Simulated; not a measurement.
# Y2Be2Pb: a trial structure relaxed, part 2 of 3

The task: take a trial cell of Y2Be2Pb to zero force and stress.

DFT PBE, scalar-relativistic, plane waves, PAW. The steps go on from the part before.

### Step 3. Coarse relaxation

The input, input.yaml:

```yaml
crystal:
  lattice:
    - [-2.16886439, 2.16886439, 4.96556208]
    - [2.16886439, -2.16886439, 4.96556208]
    - [2.16886439, 2.16886439, -4.96556208]
  atoms:
    - { symbol: "Y", position: [0.75, 0.25, 0.5] }
    - { symbol: "Y", position: [0.25, 0.75, 0.5] }
    - { symbol: Be, position: [0.375, 0.375, 0.0] }
    - { symbol: Be, position: [0.625, 0.625, 0.0] }
    - { symbol: Pb, position: [0.0, 0.0, 0.0] }
basis:
  ecutwfc: 420
kpoints:
  mp_grid: { grid: [6, 6, 6] }
hamiltonian:
  xc: pbe
scf:
  occupations: { method: gaussian, width: 0.1 }
  lower_state_search: "off"
output:
  forces: true
  stress: true
  eigenvalues: true
relax:
  adjacent_minimum: "off"
  f_tol: 0.04
  max_steps: 70
  cell: { stress_tol: 0.4 }
```

Command:

```console
$ dft run input.yaml --threads 1 --pin off --max-ram 2560MiB --backend cpu --events-out ev --progress --plain --runs-dir out
```

Standard output:

```text
Warning: RAYON_NUM_THREADS=1 ignored (pool sized by the plan → 1); use --threads N
Engine: dft, x86_64-unknown-linux-gnu
Pseudopotentials: kind: paw
Pseudopotential: Y, paw, valence charge 11, recommended cutoff 420 eV (normal), Y.paw
Pseudopotential: Be, paw, valence charge 2, recommended cutoff 420 eV (normal), Be.paw
Pseudopotential: Pb, paw, valence charge 14, recommended cutoff 420 eV (normal), Pb.paw
Functional definition: PBE
  parameter kappa = 0.804
  parameter beta = 0.06672455060314922
  exchange = pbe_x(kappa = kappa, mu = beta*pi^2/3)
  correlation = pbe_c(beta = beta)
Crystal: 5 atoms, lattice volume = 93.431 Å³
Basis set: ecut = 420 eV, 1817 PW (Γ), exchange–correlation on 80×80×80 points (8 copies of the dense FFT grid, shifted against one another)
Bands: 25, of which v1, the nominal top of the filled ones, is band 20 counted from 1 (19 counted from 0)
Symmetry: 16 space group operations
Space group: I4/mmm (ITA 139), of the structure as read, at distance tolerance 4.5e-5 Å
k-points: 30 of 216
Non-local potential: Y, projectors of the file, l = 0: 3, l = 1: 2, l = 2: 2, l = 3: 1
Non-local potential: Be, projectors of the file, l = 0: 2, l = 1: 2, l = 2: 1
Non-local potential: Pb, projectors of the file, l = 0: 2, l = 1: 2, l = 2: 2, l = 3: 2
PAW form: soft (Blöchl's): semilocal exchange-correlation on the pseudo side does not see the compensation charge
PAW one-centre angular grid: Y, 590 points (default); XC on 64 Gauss nodes
PAW one-centre angular grid: Be, 110 points (default); XC on 64 Gauss nodes
PAW one-centre angular grid: Pb, 590 points (default); XC on 64 Gauss nodes
Initial density: superposition of atomic densities (neutral atoms: chi_scale 0, normalization atom), corrected by the library's trained network
Initial wavefunctions: pseudopotential atomic-orbital guess
Functional: x = pbe(κ = 0.804, μ = 0.2195149727645171), c = pbe(β = 0.06672455060314922)
SCF iter   1: F=—  HF=-19785.476697 eV  |F-HF|=—  |Δ(HF+E_count)|=         —  Δρ=4.37e-3  dr2=2.11e-2  ethr=1.77e-3  ⟨swp⟩=6.3  Hψ=3824  notcnv=0
preconditioner: auto → Kerker (q_TF=auto, 2.369 Å⁻¹)  [metal: Δε(μ)=0.062 eV  Ē_g=14.655 eV  σ=0.100 eV  W_gap=0.34  n_scr=14 (ndim 8)  ℏωp=23.0 eV  f_vac=0.000  D(μ)=3.44/eV (n_scr^D=32)]
SCF iter   2: F=—  HF=-19785.475123 eV  |F-HF|=—  |Δ(HF+E_count)|=   1.57e-3  Δρ=2.57e-3  dr2=6.92e-3  ethr=5.28e-5  ⟨swp⟩=1.4  Hψ=1004  notcnv=0
SCF iter   3: F=—  HF=-19785.474604 eV  |F-HF|=—  |Δ(HF+E_count)|=   5.18e-4  Δρ=3.95e-4  dr2=1.77e-4  ethr=1.73e-5  ⟨swp⟩=2.0  Hψ=901  notcnv=0
SCF iter   4: F=—  HF=-19785.474616 eV  |F-HF|=—  |Δ(HF+E_count)|=   1.20e-5  Δρ=9.25e-5  dr2=6.75e-6  ethr=4.42e-7  ⟨swp⟩=2.0  Hψ=939  notcnv=0
SCF iter   5: F=—  HF=-19785.474616 eV  |F-HF|=—  |Δ(HF+E_count)|=   2.60e-7  Δρ=2.08e-5  dr2=3.96e-7  ethr=1.69e-8  ⟨swp⟩=2.8  Hψ=1257  notcnv=0
SCF iter   6: F=-19785.474616 eV  HF=-19785.474616 eV  |F-HF|=1.08e-9  |Δ(HF+E_count)|=   1.06e-7  Δρ=5.09e-6  dr2=3.15e-8  ethr=2.50e-10  ⟨swp⟩=6.7  Hψ=3181  notcnv=0
SCF 1 converged in 6 iterations: F = -19785.474616 eV  dr2 = 3.15e-8
relax step   1: F+E_penalty+E_count = -19785.47461628 eV  Δ(F+E_penalty+E_count) = +0.000e0 eV  max|allowed force component| = 3.660e0 eV/Å  Δτ_max = 0.0000 Å  P = +19.013 GPa  Ω = 93.431 Å³  (6 SCF iters, dr2 threshold 1.00e-7 eV, accepted)
Crystal: 5 atoms, lattice volume = 101.852 Å³
Basis set: ecut = 420 eV, 1985 PW (Γ), exchange–correlation on 80×80×80 points (8 copies of the dense FFT grid, shifted against one another)
Initial density: handed on by an earlier stage of this run
Initial wavefunctions: those handed on with the density
SCF iter   1: F=—  HF=-19787.743020 eV  |F-HF|=—  |Δ(HF+E_count)|=         —  Δρ=2.31e-2  dr2=2.38e0  ethr=3.10e-3  ⟨swp⟩=7.8  Hψ=3601  notcnv=0
preconditioner: auto → Kerker (q_TF=auto, 2.335 Å⁻¹)  [metal: Δε(μ)=0.042 eV  Ē_g=10.525 eV  σ=0.100 eV  W_gap=0.23  n_scr=22 (ndim 8)  ℏωp=18.0 eV  f_vac=0.000  D(μ)=2.98/eV (n_scr^D=14)]
SCF iter   2: F=—  HF=-19787.377178 eV  |F-HF|=—  |Δ(HF+E_count)|=   3.66e-1  Δρ=1.15e-2  dr2=6.38e-1  ethr=3.10e-3  ⟨swp⟩=2.0  Hψ=1073  notcnv=0
SCF iter   3: F=—  HF=-19787.243073 eV  |F-HF|=—  |Δ(HF+E_count)|=   1.34e-1  Δρ=3.07e-3  dr2=1.46e-2  ethr=1.60e-3  ⟨swp⟩=2.1  Hψ=1045  notcnv=0  defer=2
SCF iter   4: F=—  HF=-19787.240228 eV  |F-HF|=—  |Δ(HF+E_count)|=   2.84e-3  Δρ=8.54e-4  dr2=2.38e-3  ethr=3.65e-5  ⟨swp⟩=2.0  Hψ=1143  notcnv=0  defer=1
SCF iter   5: F=—  HF=-19787.239821 eV  |F-HF|=—  |Δ(HF+E_count)|=   4.08e-4  Δρ=2.35e-4  dr2=7.87e-5  ethr=5.95e-6  ⟨swp⟩=2.0  Hψ=894  notcnv=0  defer=1
SCF iter   6: F=—  HF=-19787.239835 eV  |F-HF|=—  |Δ(HF+E_count)|=   1.41e-5  Δρ=5.95e-5  dr2=5.81e-6  ethr=1.97e-7  ⟨swp⟩=2.1  Hψ=909  notcnv=0  defer=1
SCF iter   7: F=-19787.239834 eV  HF=-19787.239835 eV  |F-HF|=1.59e-7  |Δ(HF+E_count)|=   1.36e-8  Δρ=1.43e-5  dr2=3.53e-7  ethr=1.25e-9  ⟨swp⟩=7.6  Hψ=3476  notcnv=0
SCF 2 converged in 7 iterations: F = -19787.239834 eV  dr2 = 3.53e-7
relax step   2: F+E_penalty+E_count = -19787.23983447 eV  Δ(F+E_penalty+E_count) = -1.765e0 eV  max|allowed force component| = 1.644e0 eV/Å  Δτ_max = 0.1915 Å  P = +7.939 GPa  Ω = 101.852 Å³  energy of the carried Pulay correction = -7.933e-4 eV  (7 SCF iters, dr2 threshold 5.00e-7 eV, accepted)
Crystal: 5 atoms, lattice volume = 108.103 Å³
Basis set: ecut = 420 eV, 2121 PW (Γ), exchange–correlation on 80×80×80 points (8 copies of the dense FFT grid, shifted against one another)
SCF iter   1: F=—  HF=-19787.956318 eV  |F-HF|=—  |Δ(HF+E_count)|=         —  Δρ=2.47e-2  dr2=2.45e0  ethr=3.10e-3  ⟨swp⟩=8.4  Hψ=4042  notcnv=0
preconditioner: auto → Kerker (q_TF=auto, 2.312 Å⁻¹)  [metal: Δε(μ)=0.027 eV  Ē_g=10.337 eV  σ=0.100 eV  W_gap=0.15  n_scr=30 (ndim 8)  ℏωp=17.5 eV  f_vac=0.000  D(μ)=2.18/eV (n_scr^D=10)]
SCF iter   2: F=—  HF=-19787.592034 eV  |F-HF|=—  |Δ(HF+E_count)|=   3.64e-1  Δρ=8.88e-3  dr2=3.43e-1  ethr=3.10e-3  ⟨swp⟩=2.0  Hψ=1111  notcnv=0  defer=4
SCF iter   3: F=—  HF=-19787.532373 eV  |F-HF|=—  |Δ(HF+E_count)|=   5.97e-2  Δρ=3.04e-3  dr2=1.56e-2  ethr=8.58e-4  ⟨swp⟩=2.0  Hψ=972  notcnv=0  defer=7
SCF iter   4: F=—  HF=-19787.528244 eV  |F-HF|=—  |Δ(HF+E_count)|=   4.13e-3  Δρ=7.81e-4  dr2=2.68e-3  ethr=3.90e-5  ⟨swp⟩=2.0  Hψ=961  notcnv=0  defer=7
SCF iter   5: F=—  HF=-19787.527825 eV  |F-HF|=—  |Δ(HF+E_count)|=   4.18e-4  Δρ=1.87e-4  dr2=5.52e-5  ethr=6.69e-6  ⟨swp⟩=2.0  Hψ=857  notcnv=0  defer=7
SCF iter   6: F=—  HF=-19787.527771 eV  |F-HF|=—  |Δ(HF+E_count)|=   5.48e-5  Δρ=4.80e-5  dr2=4.42e-6  ethr=1.38e-7  ⟨swp⟩=2.0  Hψ=981  notcnv=0  defer=7
SCF iter   7: F=-19787.527770 eV  HF=-19787.527770 eV  |F-HF|=4.61e-8  |Δ(HF+E_count)|=   2.80e-7  Δρ=1.29e-5  dr2=2.35e-7  ethr=1.25e-9  ⟨swp⟩=8.1  Hψ=3554  notcnv=0
SCF 3 converged in 7 iterations: F = -19787.527770 eV  dr2 = 2.35e-7
relax step   3: F+E_penalty+E_count = -19787.52777022 eV  Δ(F+E_penalty+E_count) = -2.879e-1 eV  max|allowed force component| = 1.717e0 eV/Å  Δτ_max = 0.1941 Å  P = +3.242 GPa  Ω = 108.103 Å³  energy of the carried Pulay correction = -1.340e-3 eV  (7 SCF iters, dr2 threshold 5.00e-7 eV, accepted)
Crystal: 5 atoms, lattice volume = 112.616 Å³
Basis set: ecut = 420 eV, 2241 PW (Γ), exchange–correlation on 80×80×80 points (8 copies of the dense FFT grid, shifted against one another)
iter 1 solved again at ethr=9.94e-4 eV; its pass at ethr=3.10e-3 eV (dr2=3.97e-1 eV) is discarded
SCF iter   1: F=—  HF=-19787.785121 eV  |F-HF|=—  |Δ(HF+E_count)|=         —  Δρ=1.10e-2  dr2=3.97e-1  ethr=9.94e-4  ⟨swp⟩=1.0  Hψ=4523  notcnv=0
preconditioner: auto → Kerker (q_TF=auto, 2.296 Å⁻¹)  [metal: Δε(μ)=0.014 eV  Ē_g=10.044 eV  σ=0.100 eV  W_gap=0.08  n_scr=30 (ndim 8)  ℏωp=17.1 eV  f_vac=0.000  D(μ)=3.69/eV (n_scr^D=32)]
SCF iter   2: F=—  HF=-19787.717068 eV  |F-HF|=—  |Δ(HF+E_count)|=   6.81e-2  Δρ=4.48e-3  dr2=5.86e-2  ethr=9.93e-4  ⟨swp⟩=2.0  Hψ=894  notcnv=0
SCF iter   3: F=—  HF=-19787.704112 eV  |F-HF|=—  |Δ(HF+E_count)|=   1.30e-2  Δρ=1.02e-3  dr2=2.18e-3  ethr=1.46e-4  ⟨swp⟩=2.0  Hψ=889  notcnv=0
SCF iter   4: F=—  HF=-19787.703611 eV  |F-HF|=—  |Δ(HF+E_count)|=   5.01e-4  Δρ=1.67e-4  dr2=3.80e-5  ethr=5.44e-6  ⟨swp⟩=2.0  Hψ=967  notcnv=0
SCF iter   5: F=—  HF=-19787.703651 eV  |F-HF|=—  |Δ(HF+E_count)|=   4.03e-5  Δρ=5.28e-5  dr2=5.20e-6  ethr=9.50e-8  ⟨swp⟩=2.2  Hψ=1028  notcnv=0
SCF iter   6: F=-19787.703652 eV  HF=-19787.703652 eV  |F-HF|=6.91e-8  |Δ(HF+E_count)|=   8.19e-7  Δρ=1.38e-5  dr2=3.34e-7  ethr=1.25e-9  ⟨swp⟩=5.2  Hψ=3643  notcnv=0
SCF 4 converged in 6 iterations: F = -19787.703652 eV  dr2 = 3.34e-7
relax step   4: F+E_penalty+E_count = -19787.70365221 eV  Δ(F+E_penalty+E_count) = -1.759e-1 eV  max|allowed force component| = 2.531e-1 eV/Å  Δτ_max = 0.0961 Å  P = +0.994 GPa  Ω = 112.616 Å³  energy of the carried Pulay correction = -1.714e-3 eV  (6 SCF iters, dr2 threshold 5.00e-7 eV, accepted)
Crystal: 5 atoms, lattice volume = 114.205 Å³
Basis set: ecut = 420 eV, 2257 PW (Γ), exchange–correlation on 80×80×80 points (8 copies of the dense FFT grid, shifted against one another)
iter 1 solved again at ethr=3.99e-5 eV; its pass at ethr=3.10e-3 eV (dr2=1.60e-2 eV) is discarded
SCF iter   1: F=—  HF=-19787.716858 eV  |F-HF|=—  |Δ(HF+E_count)|=         —  Δρ=1.68e-3  dr2=1.60e-2  ethr=3.99e-5  ⟨swp⟩=1.0  Hψ=4133  notcnv=0
preconditioner: auto → Kerker (q_TF=auto, 2.291 Å⁻¹)  [metal: Δε(μ)=0.016 eV  Ē_g=9.965 eV  σ=0.100 eV  W_gap=0.09  n_scr=30 (ndim 8)  ℏωp=17.0 eV  f_vac=0.000  D(μ)=4.02/eV (n_scr^D=32)]
SCF iter   2: F=—  HF=-19787.714604 eV  |F-HF|=—  |Δ(HF+E_count)|=   2.25e-3  Δρ=7.81e-4  dr2=3.46e-3  ethr=3.99e-5  ⟨swp⟩=1.3  Hψ=760  notcnv=0
SCF iter   3: F=—  HF=-19787.713854 eV  |F-HF|=—  |Δ(HF+E_count)|=   7.50e-4  Δρ=2.54e-4  dr2=2.38e-4  ethr=8.65e-6  ⟨swp⟩=2.0  Hψ=868  notcnv=0
SCF iter   4: F=—  HF=-19787.713854 eV  |F-HF|=—  |Δ(HF+E_count)|=   5.52e-7  Δρ=6.06e-5  dr2=6.17e-6  ethr=5.94e-7  ⟨swp⟩=2.0  Hψ=929  notcnv=0
SCF iter   5: F=—  HF=-19787.713854 eV  |F-HF|=—  |Δ(HF+E_count)|=   2.63e-9  Δρ=1.30e-5  dr2=5.21e-7  ethr=1.25e-9  ⟨swp⟩=7.3  Hψ=3527  notcnv=0
SCF iter   6: F=-19787.713854 eV  HF=-19787.713854 eV  |F-HF|=1.30e-8  |Δ(HF+E_count)|=   2.36e-8  Δρ=3.86e-6  dr2=3.09e-8  ethr=1.25e-9  ⟨swp⟩=4.0  Hψ=2222  notcnv=0
SCF 5 converged in 6 iterations: F = -19787.713854 eV  dr2 = 3.09e-8
relax step   5: F+E_penalty+E_count = -19787.71385361 eV  Δ(F+E_penalty+E_count) = -1.020e-2 eV  max|allowed force component| = 7.736e-2 eV/Å  Δτ_max = 0.0121 Å  P = +0.249 GPa  Ω = 114.205 Å³  energy of the carried Pulay correction = -1.841e-3 eV  (6 SCF iters, dr2 threshold 5.00e-7 eV, accepted)
Crystal: 5 atoms, lattice volume = 114.765 Å³
Basis set: ecut = 420 eV, 2259 PW (Γ), exchange–correlation on 80×80×80 points (8 copies of the dense FFT grid, shifted against one another)
iter 1 solved again at ethr=5.45e-6 eV; its pass at ethr=3.10e-3 eV (dr2=2.18e-3 eV) is discarded
SCF iter   1: F=—  HF=-19787.715055 eV  |F-HF|=—  |Δ(HF+E_count)|=         —  Δρ=6.52e-4  dr2=2.30e-3  ethr=5.45e-6  ⟨swp⟩=2.5  Hψ=4054  notcnv=0
preconditioner: auto → Kerker (q_TF=auto, 2.289 Å⁻¹)  [metal: Δε(μ)=0.023 eV  Ē_g=9.926 eV  σ=0.100 eV  W_gap=0.13  n_scr=30 (ndim 8)  ℏωp=17.0 eV  f_vac=0.000  D(μ)=3.88/eV (n_scr^D=32)]
SCF iter   2: F=—  HF=-19787.714737 eV  |F-HF|=—  |Δ(HF+E_count)|=   3.18e-4  Δρ=2.86e-4  dr2=4.27e-4  ethr=5.45e-6  ⟨swp⟩=1.5  Hψ=770  notcnv=0
SCF iter   3: F=—  HF=-19787.714636 eV  |F-HF|=—  |Δ(HF+E_count)|=   1.00e-4  Δρ=9.97e-5  dr2=4.23e-5  ethr=1.07e-6  ⟨swp⟩=1.9  Hψ=794  notcnv=0
SCF iter   4: F=—  HF=-19787.714687 eV  |F-HF|=—  |Δ(HF+E_count)|=   5.04e-5  Δρ=3.15e-5  dr2=1.97e-6  ethr=1.06e-7  ⟨swp⟩=2.0  Hψ=907  notcnv=0
SCF iter   5: F=-19787.714686 eV  HF=-19787.714686 eV  |F-HF|=8.74e-9  |Δ(HF+E_count)|=   2.92e-7  Δρ=6.12e-6  dr2=5.69e-8  ethr=9.35e-10  ⟨swp⟩=6.8  Hψ=3161  notcnv=0
SCF 6 converged in 5 iterations: F = -19787.714686 eV  dr2 = 5.69e-8
relax step   6: F+E_penalty+E_count = -19787.71468641 eV  Δ(F+E_penalty+E_count) = -8.328e-4 eV  max|allowed force component| = 7.207e-4 eV/Å  Δτ_max = 0.0055 Å  P = -0.004 GPa  Ω = 114.765 Å³  energy of the carried Pulay correction = -1.886e-3 eV  (5 SCF iters, dr2 threshold 3.74e-7 eV, accepted)
Basis set: ecut = 420 eV, 2259 PW (Γ), exchange–correlation on 90×90×90 points (8 copies of the dense FFT grid, shifted against one another)
Initial wavefunctions: pseudopotential atomic-orbital guess (no wavefunctions were taken with the density)
iter 1 solved again at ethr=3.33e-7 eV; its pass at ethr=3.10e-3 eV (dr2=1.33e-4 eV) is discarded
SCF iter   1: F=—  HF=-19787.717352 eV  |F-HF|=—  |Δ(HF+E_count)|=         —  Δρ=1.14e-4  dr2=2.59e-6  ethr=3.33e-7  ⟨swp⟩=3.0  Hψ=5585  notcnv=0
preconditioner: auto → Kerker (q_TF=auto, 2.289 Å⁻¹)  [metal: Δε(μ)=0.028 eV  Ē_g=9.910 eV  σ=0.100 eV  W_gap=0.15  n_scr=30 (ndim 8)  ℏωp=17.0 eV  f_vac=0.000  D(μ)=3.80/eV (n_scr^D=32)]
SCF iter   2: F=—  HF=-19787.717373 eV  |F-HF|=—  |Δ(HF+E_count)|=   2.06e-5  Δρ=5.96e-5  dr2=5.53e-7  ethr=6.48e-9  ⟨swp⟩=2.0  Hψ=1110  notcnv=0
SCF iter   3: F=—  HF=-19787.717378 eV  |F-HF|=—  |Δ(HF+E_count)|=   4.93e-6  Δρ=9.21e-6  dr2=3.38e-8  ethr=1.38e-9  ⟨swp⟩=2.0  Hψ=1110  notcnv=0
SCF iter   4: F=-19787.717378 eV  HF=-19787.717378 eV  |F-HF|=1.49e-10  |Δ(HF+E_count)|=   8.61e-8  Δρ=7.86e-7  dr2=1.08e-9  ethr=8.00e-12  ⟨swp⟩=4.2  Hψ=3478  notcnv=0
SCF 7 converged in 4 iterations: F = -19787.717378 eV  dr2 = 1.08e-9
relax step   7: F+E_penalty+E_count = -19787.71737779 eV  Δ(F+E_penalty+E_count) = -2.691e-3 eV  max|allowed force component| = 7.990e-5 eV/Å  Δτ_max = 0.0000 Å  P = +0.015 GPa  Ω = 114.765 Å³  stress off target by 2.41e-2 GPa  SCF on the basis re-selected at this cell (its energy is not comparable with the rows above)  (4 SCF iters)
basis re-selected at this cell: Δ(F+E_penalty+E_count) = -2.691e-3 eV, ΔP = +0.019 GPa vs the last step (what re-selecting the basis moved, of the pressure what is left beyond the Pulay correction that the steps carried, after the strain that the cell walked since its last selection, with what the two solves' SCF thresholds leave and, on support functions, any second-order correction that the steps lacked; it is no measure of the basis error at this ecutwfc). The dense FFT grid was sized anew with the basis: this SCF ran on 45×45×45 points, the steps before it on 40×40×40, so part of this shift can come from that change (see relax.cell in the input reference). This SCF's stress stands 2.41e-2 GPa from its target on what of the cell is left free (relax.cell.stress_tol is 4.00e-1 GPa) and its largest allowed force component is 7.99e-5 eV/Å (relax.f_tol is 4.00e-2 eV/Å): within both
SCF converged after 4 iterations
Free energy (F): -19787.717378 eV
Harris-Foulkes:  -19787.717378 eV  (|F-HF|=1.49e-10)
Internal energy: -19787.698360 eV  (E = F + TS)
E sigma→0 (E₀):  -19787.707869 eV
Entropy (-TS):   -0.019017 eV (-3.803 meV/atom)
Fermi energy:    9.060970 eV
--- Per-component energies (eV) ---
  E_band       = -284.198140
  E_kinetic    = 936.203163
  E_local      = -2461.079536  (includes V_loc(G=0)·N_el)
  E_nonlocal   = 460.885280
  E_hartree    = 898.011542
  E_xc         = -603.525594
  E_vxc        = -567.991816  (∫ρ·V_xc dr)
  E_paw        = -16177.989278  (= ΣΔE_a)
  E_vpaw       = -448.238100  (= ΣTr[D̂ρ^β])
  E_aug_tail   = 0.000053  (compensation charges beyond the density's cutoff)
  E_ewald      = -2840.203990
  E_smearing   = -0.019017  (= −TS)
  E_closure    = 0.000000  (closes the sum)
  Σ components = -19787.717378   (vs F -19787.717378, Δ=0.00e0)
--- Forces (eV/Å), atoms counted from 1 ---
  atom   1  Y      0.00000000     0.00000000     0.00000000
  atom   2  Y     -0.00000000     0.00000000     0.00000000
  atom   3  Be    -0.00000000    -0.00000000    -0.00007990
  atom   4  Be     0.00000000    -0.00000000     0.00007990
  atom   5  Pb     0.00000000     0.00000000     0.00000000
  max |Σ_I F_I| component: 4.99e-18 eV/Å
--- Stress (GPa, compression-positive) ---
        0.010470       0.000000       0.000000
        0.000000       0.010470       0.000000
        0.000000       0.000000       0.024076
  P = ⅓ Tr σ = 0.0150 GPa (0.150 kbar)
--- Band table (eV; the first three rows and the last of 30) ---
  k-point 0: bands = ["-33.4954", "-33.3608", "-13.7674", "-13.7674", "-13.5938", "-13.4188", "-13.1565", "-13.1565", "-7.5168", "-7.4815", "-7.4789", "-7.4789", "-7.4536", "0.0763", "5.8036", "6.3409", "7.1665", "7.1665", "7.1820", "7.4680", "8.8692", "11.4237", "11.4237", "11.9890", "12.0695"]
  k-point 1: bands = ["-33.4784", "-33.3774", "-13.7946", "-13.6052", "-13.5713", "-13.4404", "-13.3456", "-13.1399", "-7.5108", "-7.4849", "-7.4814", "-7.4791", "-7.4500", "0.3375", "5.1597", "6.6498", "7.0280", "7.1149", "7.4223", "8.7330", "9.2113", "10.2674", "11.0679", "11.0681", "12.1315"]
  k-point 2: bands = ["-33.4442", "-33.4105", "-13.8481", "-13.7054", "-13.5259", "-13.4832", "-13.2665", "-13.1064", "-7.4985", "-7.4922", "-7.4868", "-7.4792", "-7.4432", "0.9033", "4.6922", "6.8905", "7.0628", "7.4121", "7.4605", "8.1979", "8.6117", "10.0257", "10.8303", "10.8569", "11.2391"]
  k-point 29: bands = ["-33.4953", "-33.3608", "-13.7667", "-13.7667", "-13.6029", "-13.4147", "-13.1568", "-13.1568", "-7.5222", "-7.4834", "-7.4834", "-7.4813", "-7.4529", "0.4898", "4.1813", "5.7076", "8.3366", "8.3366", "8.3856", "8.8829", "9.0301", "9.0301", "9.4081", "10.6550", "11.6772"]
--- Relaxed structure (6 steps of the walk, 6 accepted, 1 SCFs on fresh bases) ---
  F+E_penalty+E_count = -19787.71737779 eV   max|allowed force component| = 7.990e-5 eV/Å   (the final SCF, on the basis selected at the relaxed cell)
  cell:  # Å, volume = 114.7653 Å³
    - [-2.307768130564342, 2.307768130564342, 5.387239532768553]
    - [2.307768130564342, -2.307768130564342, 5.387239532768553]
    - [2.307768130564342, 2.307768130564342, -5.387239532768553]
  atoms:
    - { symbol: Y, position: [0.7500000000000001, 0.24999999999999994, 0.5000000000000001] }
    - { symbol: Y, position: [0.24999999999999994, 0.7500000000000001, 0.5000000000000001] }
    - { symbol: Be, position: [0.40592858772149515, 0.40592858772149515, -6.777861364418087e-34] }
    - { symbol: Be, position: [0.5940714122785048, 0.5940714122785048, -7.110857623877726e-34] }
    - { symbol: Pb, position: [-3.493508787180055e-20, -3.49350878718002e-20, 3.468711036037915e-34] }
```

It took 16 s on 1 thread of Intel Xeon 6975P-C (Granite Rapids), shared host; peak memory 0.55 GiB.

Step by step:

| step | energy from step 1 (eV/cell) | largest force component (eV/Å) | pressure (GPa) | volume (Å³) |
| --- | --- | --- | --- | --- |
| 1 | 0.0000 | 3.6600 | 19.01 | 93.43 |
| 2 | -1.7652 | 1.6436 | 7.94 | 101.85 |
| 3 | -2.0532 | 1.7167 | 3.24 | 108.10 |
| 4 | -2.2290 | 0.2531 | 0.99 | 112.62 |
| 5 | -2.2392 | 0.0774 | 0.25 | 114.20 |
| 6 | -2.2401 | 0.0007 | 0.00 | 114.77 |
| 7 | -2.2428 | 0.0001 | 0.02 | 114.77 |

Step 1 is the start. Step 7 repeats the geometry before it on a plane-wave basis chosen anew for that cell, so its energy need not be comparable with the rows above.

Lengths and angles in the start's conventional setting:

|  | before | after | change |
| --- | --- | --- | --- |
| a (Å) | 4.338 | 4.616 | +6.4 % |
| b (Å) | 4.338 | 4.616 | +6.4 % |
| c (Å) | 9.931 | 10.774 | +8.5 % |
| volume (Å³/atom) | 18.69 | 22.95 | +22.8 % |
| shortest distance (Å) | 2.483 | 2.027 | -18.4 % |
| space group (0.01 Å) | I4/mmm | I4/mmm | same |

The run keeps the 16 symmetry operations of the start, so it could not have lowered the symmetry.

(Part 2 of 3 ends here.)
